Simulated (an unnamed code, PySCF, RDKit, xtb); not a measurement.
# Solving Si2H2ClF3, step by step, part 2 of 2

Only the formula Si2H2ClF3 is given. Aim: find the structure of lowest free energy at 298.15 K, then its properties.

xtb, the unnamed code and PySCF; isolated molecules. The steps go on from the part before.

## 13. Density, orbitals and dipole (PBE0/def2-SVPD)

input.yaml

```yaml
crystal:
  periodic: [false, false, false]
  atoms:
    - {symbol: Cl, position_ang: [-0.676929, 0.690750, 2.125316]}
    - {symbol: F, position_ang: [-1.390983, -0.595968, -2.588846]}
    - {symbol: F, position_ang: [-3.168272, 0.295390, -0.932237]}
    - {symbol: F, position_ang: [-2.013984, -1.977054, -0.490813]}
    - {symbol: Si, position_ang: [-1.769729, -0.485595, -1.030712]}
    - {symbol: Si, position_ang: [-0.083341, 0.599828, 0.147985]}
    - {symbol: H, position_ang: [1.185071, -0.170960, 0.038058]}
    - {symbol: H, position_ang: [0.099645, 1.976694, -0.386622]}
basis:
  gaussian:
    orbitals: def2-SVPD
hamiltonian:
  xc: pbe0
output: {forces: true, orbitals: {seedname: orbitals}}
```

Command:

```
$ dft run input.yaml --threads 2 --pin off --max-ram 4350MiB --events-out events.jsonl --progress --plain --runs-dir runs
```

Log, cut to the lines that bear on the results:

```text
Warning: RAYON_NUM_THREADS=2 ignored (pool sized by the plan → 2); use --threads N
Functional definition: PBE0
  name "PBE0"
[...]
1526 factors; integrals over basis functions are off by at most 9.3e-4 eV
[...]
mean field -36434.48537675 eV, -1338.9426414143 hartree, gradient 4.2e-5 eV, S^2 0.000000; 0 other end points of the search recorded, 0 dependent functions left out
[...]
Atom 3 at    -2.013984    -1.977054    -0.490813 Å, force    -0.069076    -0.296764     0.077660 eV/Å
Atom 4 at    -1.769729    -0.485595    -1.030712 Å, force     0.217765     0.145825     0.181526 eV/Å
Atom 5 at    -0.083341     0.599828     0.147985 Å, force     0.156973     0.046661    -0.164772 eV/Å
Atom 6 at     1.185071    -0.170960     0.038058 Å, force    -0.017592    -0.009497     0.033710 eV/Å
Atom 7 at     0.099645     1.976694    -0.386622 Å, force    -0.023435     0.001961     0.031679 eV/Å
Dipole moment:     0.401947     0.204768     0.007794 e Å
```

Wall time 3.9 s (2 threads of INTEL XEON PLATINUM 8581C at 2.10GHz (Emerald Rapids), shared host); peak memory 0.48 GiB.

## 14. Frequencies after a tight-binding relaxation (GFN2-xTB)

start.xyz

```xyz
8
c346a
Cl    -0.676929     0.690750     2.125316
F     -1.390983    -0.595968    -2.588846
F     -3.168272     0.295390    -0.932237
F     -2.013984    -1.977054    -0.490813
Si    -1.769729    -0.485595    -1.030712
Si    -0.083341     0.599828     0.147985
H      1.185071    -0.170960     0.038058
H      0.099645     1.976694    -0.386622
```

Command:

```
$ xtb start.xyz --gfn 2 --ohess tight
```

Log, cut to the lines that bear on the results:

```text
[...]
         ::                     SUMMARY                     ::
         :::::::::::::::::::::::::::::::::::::::::::::::::::::
         :: total energy             -23.459479760916 Eh    ::
         :: gradient norm              0.000171303038 Eh/a0 ::
         :: HOMO-LUMO gap              5.062642981699 eV    ::
         ::.................................................::
         :: SCC energy               -23.535104164835 Eh    ::
         :: -> isotropic ES            0.060854999630 Eh    ::
         :: -> anisotropic ES         -0.000787824796 Eh    ::
         :: -> anisotropic XC         -0.003296070172 Eh    ::
         :: -> dispersion             -0.006019959820 Eh    ::
         :: repulsion energy           0.075624403918 Eh    ::
         :: add. restraining           0.000000000000 Eh    ::
         :: total charge               0.000000000000 e     ::
         :::::::::::::::::::::::::::::::::::::::::::::::::::::
[...]
          | TOTAL ENERGY              -23.459479760977 Eh   |
          | TOTAL ENTHALPY            -23.423163117914 Eh   |
          | TOTAL FREE ENERGY         -23.467704318696 Eh   |
          | GRADIENT NORM               0.000171512208 Eh/α |
[...]
```

## 15. Electronic excitations (TD-B3LYP/def2-SVPD)

An in-house driver calls PySCF's response routines at TD-B3LYP/def2-SVPD; it has no typed input.

Log:

```text
coarse grid: 9376 points
cycle   1  E = -1339.3893087833  dE =  4.493e-01  |g| = 8.557e-01  |ddm| = 3.831e+00
cycle   2  E = -1339.1518845792  dE =  2.374e-01  |g| = 1.477e+00  |ddm| = 2.255e+00
cycle   3  E = -1339.5228987883  dE = -3.710e-01  |g| = 4.110e-02  |ddm| = 1.245e+00
cycle   4  E = -1339.5231578594  dE = -2.591e-04  |g| = 2.357e-02  |ddm| = 1.265e-01
cycle   5  E = -1339.5232926026  dE = -1.347e-04  |g| = 5.158e-03  |ddm| = 3.895e-02
cycle   6  E = -1339.5232994995  dE = -6.897e-06  |g| = 1.189e-03  |ddm| = 9.289e-03
final grid: 81160 points
cycle   7  E = -1339.6725650088  dE = -8.300e-06  |g| = 3.464e-03  |ddm| = 2.023e-02
cycle   8  E = -1339.6725624758  dE =  2.533e-06  |g| = 5.194e-03  |ddm| = 7.713e-03
cycle   9  E = -1339.6725672242  dE = -4.748e-06  |g| = 4.027e-04  |ddm| = 4.417e-03
cycle  10  E = -1339.6725672572  dE = -3.300e-08  |g| = 8.438e-05  |ddm| = 5.580e-04
cycle  11  E = -1339.6725672586  dE = -1.316e-09  |g| = 3.682e-05  |ddm| = 1.129e-04
cycle  12  E = -1339.6725672588  dE = -2.560e-10  |g| = 7.953e-06  |ddm| = 4.024e-05
converged SCF energy = -1339.6725672588

Static polarisability (au): isotropic 64.641, principal 56.882 63.256 73.783

Singlet excitations
state   eV       nm        f      main configurations
  1   6.3517    195.2   0.01616   H->L 0.99
  2   6.6678    185.9   0.00473   H-1->L 0.99
  3   7.3053    169.7   0.02761   H->L+1 0.96
  4   7.5934    163.3   0.04860   H->L+2 0.77, H-1->L+1 0.21
  5   7.7171    160.7   0.04187   H-1->L+1 0.75, H->L+2 0.21
  6   7.9481    156.0   0.00800   H-1->L+2 0.97
  7   8.0318    154.4   0.03187   H-2->L 0.92
  8   8.2862    149.6   0.04617   H->L+3 0.91

Triplet excitations (Tamm-Dancoff, eV): 5.7917 6.3442 6.4883
```

The roots found:

```
excited state  energy (eV)  strength
            1        6.352    0.0162
            2        6.668    0.0047
            3        7.305    0.0276
            4        7.593    0.0486
            5        7.717    0.0419
            6        7.948    0.0080
            7        8.032    0.0319
            8        8.286    0.0462
```

## 16. NMR shieldings (GIAO PBE0/pcSseg-1)

An in-house driver calls PySCF's response routines at GIAO PBE0/pcSseg-1; it has no typed input.

Log:

```text
coarse grid: 9376 points
cycle   1  E = -1339.2305414946  dE =  4.654e-01  |g| = 8.821e-01  |ddm| = 2.696e+00
cycle   2  E = -1339.0695082606  dE =  1.610e-01  |g| = 1.371e+00  |ddm| = 1.438e+00
cycle   3  E = -1339.3630277567  dE = -2.935e-01  |g| = 3.337e-02  |ddm| = 8.530e-01
cycle   4  E = -1339.3631598161  dE = -1.321e-04  |g| = 2.166e-02  |ddm| = 5.868e-02
cycle   5  E = -1339.3632539458  dE = -9.413e-05  |g| = 4.044e-03  |ddm| = 2.465e-02
cycle   6  E = -1339.3632566681  dE = -2.722e-06  |g| = 1.359e-03  |ddm| = 4.205e-03
final grid: 81160 points
cycle   7  E = -1339.4116483596  dE = -2.621e-05  |g| = 3.379e-03  |ddm| = 9.157e-03
cycle   8  E = -1339.4116479003  dE =  4.592e-07  |g| = 3.303e-03  |ddm| = 3.597e-03
cycle   9  E = -1339.4116493403  dE = -1.440e-06  |g| = 8.366e-04  |ddm| = 2.255e-03
cycle  10  E = -1339.4116494340  dE = -9.361e-08  |g| = 1.019e-04  |ddm| = 4.593e-04
cycle  11  E = -1339.4116494362  dE = -2.230e-09  |g| = 3.496e-05  |ddm| = 1.495e-04
cycle  12  E = -1339.4116494365  dE = -2.706e-10  |g| = 8.301e-06  |ddm| = 4.075e-05
converged SCF energy = -1339.4116494365

GIAO shielding tensors (ppm)
atom      isotropic    diamagn.    paramagn.     s11        s22        s33       span
  0 Cl    1061.337    1148.571     -87.233   1025.149   1052.460   1106.403     81.254
  1 F      299.067     468.893    -169.826    233.550    275.746    387.904    154.355
  2 F      300.510     467.464    -166.953    236.012    270.132    395.386    159.374
  3 F      300.485     469.193    -168.708    236.064    270.006    395.385    159.321
  4 Si     402.112     875.126    -473.013    377.801    399.168    429.368     51.566
  5 Si     389.040     879.386    -490.346    344.778    357.404    464.939    120.162
  6 H       26.230      29.309      -3.079     22.443     24.727     31.521      9.078
  7 H       26.231      28.385      -2.155     22.441     24.728     31.522      9.080
```

Isotropic shieldings, averaged over atoms that the bond graph makes equivalent (absolute, not shifts):

| atoms | shielding (ppm) |
| --- | --- |
| Cl1 | 1061.3 |
| F2, F3, F4 | 300.0 |
| Si5 | 402.1 |
| Si6 | 389.0 |
| H7, H8 | 26.23 |

## 17. The cation at the same geometry (PBE0/def2-SVPD)

input.yaml

```yaml
crystal:
  periodic: [false, false, false]
  atoms:
    - symbol: Cl
      position_ang: [-0.676929, 0.690750, 2.125316]
    - symbol: F
      position_ang: [-1.390983, -0.595968, -2.588846]
    - symbol: F
      position_ang: [-3.168272, 0.295390, -0.932237]
    - symbol: F
      position_ang: [-2.013984, -1.977054, -0.490813]
    - symbol: Si
      position_ang: [-1.769729, -0.485595, -1.030712]
    - symbol: Si
      position_ang: [-0.083341, 0.599828, 0.147985]
    - symbol: H
      position_ang: [1.185071, -0.170960, 0.038058]
    - symbol: H
      position_ang: [0.099645, 1.976694, -0.386622]
basis:
  gaussian: {orbitals: def2-SVPD}
total_charge: 1
magnetization: {spin_polarized: true, initial_magnetization: 1}
hamiltonian: {xc: pbe0}
```

Command:

```
$ dft run input.yaml --threads 2 --pin off --max-ram 4350MiB --events-out events.jsonl --progress --plain --runs-dir runs
```

Log, cut to the lines that bear on the results:

```text
Warning: RAYON_NUM_THREADS=2 ignored (pool sized by the plan → 2); use --threads N
[... 2 set-up lines as earlier in the session ...]
[...]
1459 factors; their error is unknown
[...]
mean field -36423.19355938 eV, -1338.5276747798 hartree, gradient 3.0e-5 eV, S^2 0.755550; 2 other end points of the search recorded, 0 dependent functions left out
reference -36423.19360760 eV, -1338.5276765520 hartree; 37, 36 occupied and 123, 124 virtual orbitals, 1459 factors
Total energy: -36423.19360760 eV, -1338.5276765520 hartree
```

It took 8.4 s on 2 threads of INTEL XEON PLATINUM 8581C at 2.10GHz (Emerald Rapids), shared host; peak memory 0.66 GiB.

Difference from the parent: 11.29 eV.

## 18. The anion at the same geometry (PBE0/def2-SVPD)

input.yaml

```yaml
crystal:
  periodic: [false, false, false]
  atoms:
    - {symbol: Cl, position_ang: [-0.676929, 0.690750, 2.125316]}
    - {symbol: F, position_ang: [-1.390983, -0.595968, -2.588846]}
    - {symbol: F, position_ang: [-3.168272, 0.295390, -0.932237]}
    - {symbol: F, position_ang: [-2.013984, -1.977054, -0.490813]}
    - {symbol: Si, position_ang: [-1.769729, -0.485595, -1.030712]}
    - {symbol: Si, position_ang: [-0.083341, 0.599828, 0.147985]}
    - {symbol: H, position_ang: [1.185071, -0.170960, 0.038058]}
    - {symbol: H, position_ang: [0.099645, 1.976694, -0.386622]}
basis:
  gaussian: {orbitals: def2-SVPD}
total_charge: -1
magnetization: {spin_polarized: true, initial_magnetization: 1}
hamiltonian: {xc: pbe0}
scf: {lower_state_search: "off"}
```

Command:

```
$ dft run input.yaml --threads 2 --pin off --max-ram 4350MiB --events-out events.jsonl --progress --plain --runs-dir runs
```

Log, cut to the lines that bear on the results:

```text
Warning: RAYON_NUM_THREADS=2 ignored (pool sized by the plan → 2); use --threads N
[... 2 set-up lines as earlier in the session ...]
[...]
1459 factors; their error is unknown
[...]
mean field -36434.19170296 eV, -1338.9318491016 hartree, gradient 5.4e-6 eV, S^2 0.752300; 0 other end points of the search recorded, 0 dependent functions left out
reference -36434.19174212 eV, -1338.9318505408 hartree; 38, 37 occupied and 122, 123 virtual orbitals, 1459 factors
Total energy: -36434.19174212 eV, -1338.9318505408 hartree
Checks for a lower state left out: stability, starts, cluster_reference, orbital_swaps, neighbouring_geometries, increment
```

Run time: 4.2 s. Hardware: 2 threads of INTEL XEON PLATINUM 8581C at 2.10GHz (Emerald Rapids), shared host; peak memory 0.56 GiB.

Parent less the species with the added electron: -0.29 eV. The extra electron isn't bound at this geometry, so the number measures the basis, not the molecule.

## 19. The triplet at the same geometry (PBE0/def2-SVPD)

Changes to input.yaml since step 18:

```diff
@@ -12,6 +12,8 @@
 basis:
-  gaussian: {orbitals: def2-SVPD}
-total_charge: -1
-magnetization: {spin_polarized: true, initial_magnetization: 1}
-hamiltonian: {xc: pbe0}
-scf: {lower_state_search: "off"}
+  gaussian:
+    orbitals: def2-SVPD
+magnetization:
+  spin_polarized: true
+  initial_magnetization: 2
+hamiltonian:
+  xc: pbe0
```

Command:

```
$ dft run input.yaml --threads 2 --pin off --max-ram 4350MiB --events-out events.jsonl --progress --plain --runs-dir runs
```

Log, cut to the lines that bear on the results:

```text
Warning: RAYON_NUM_THREADS=2 ignored (pool sized by the plan → 2); use --threads N
[... 2 set-up lines as earlier in the session ...]
[...]
1459 factors; their error is unknown
[...]
mean field -36428.69222627 eV, -1338.7297470610 hartree, gradient 1.1e-5 eV, S^2 2.004170; 4 other end points of the search recorded, 0 dependent functions left out
reference -36428.69226941 eV, -1338.7297486462 hartree; 38, 36 occupied and 122, 124 virtual orbitals, 1459 factors
Total energy: -36428.69226941 eV, -1338.7297486462 hartree
```

Wall time 9 s (2 threads of INTEL XEON PLATINUM 8581C at 2.10GHz (Emerald Rapids), shared host); peak memory 0.66 GiB.

It lies 5.79 eV above the singlet.

## 20. Results

What follows sums up all 2 parts.

```
                                                       quantity                                                                   value
                                         lowest structure found                                        F[Si](F)(F)[SiH2]Cl, singlet, Cs
                                                  next finalist                  F[SiH2][Si](F)(F)Cl, singlet, 4.9 kcal/mol higher in G
                      share at equilibrium, among the finalists                                                                 100.0 %
                                                         funnel  15 starts, 9 minima at GFN2-xTB, 7 screening runs, 4 relaxed, 3 ranked
harmonic wavenumbers, lowest and highest (PBE0-D3(BJ)/def2-SVP)                                                        34 and 2269 cm⁻¹
                            rotational constants, same geometry                                           0.1013, 0.03374, 0.03163 cm⁻¹
                                 dipole moment (PBE0/def2-SVPD)                                                                  2.17 D
                                   HOMO energy (PBE0/def2-SVPD)                                                                -9.19 eV
                                   LUMO energy (PBE0/def2-SVPD)                                                                -1.37 eV
                                 HOMO–LUMO gap (PBE0/def2-SVPD)                                                                 7.83 eV
                         lowest excitation (TD-B3LYP/def2-SVPD)                                                     6.35 eV (f = 0.016)
                   strongest of the states computed, same level                                                     7.59 eV (f = 0.049)
            lowest triplet excitation, same level, Tamm-Dancoff                                                                 5.79 eV
                                     vertical ionisation energy                                                                11.29 eV
                                     vertical electron affinity                      -0.29 eV (unbound: the value depends on the basis)
                                  vertical triplet less singlet                                                                +5.79 eV
```

In words: The search ends on `F[Si](F)(F)[SiH2]Cl`. The margin of 4.9 kcal/mol over the next finalist is beyond the usual error of the last level; it says nothing of structures that weren't ranked. HF/STO-3G, r2SCAN-D4/def2-SVP, PBE0-D3(BJ)/def2-SVP, HF/def2-SVP and MP2/def2-SVP already put its bonding pattern lowest among the structures in one piece; GFN2-xTB favours the singlet F[SiH](F)[Si@H](F)Cl. One minimum inside the window was never screened. Lowest found is not proven lowest: the search is finite, and each finalist counts with one conformer. Patterns outside the rules of the enumeration were met only by chance. The lowest isomer need not be the one that is made and kept in a bottle, which depends on barriers.
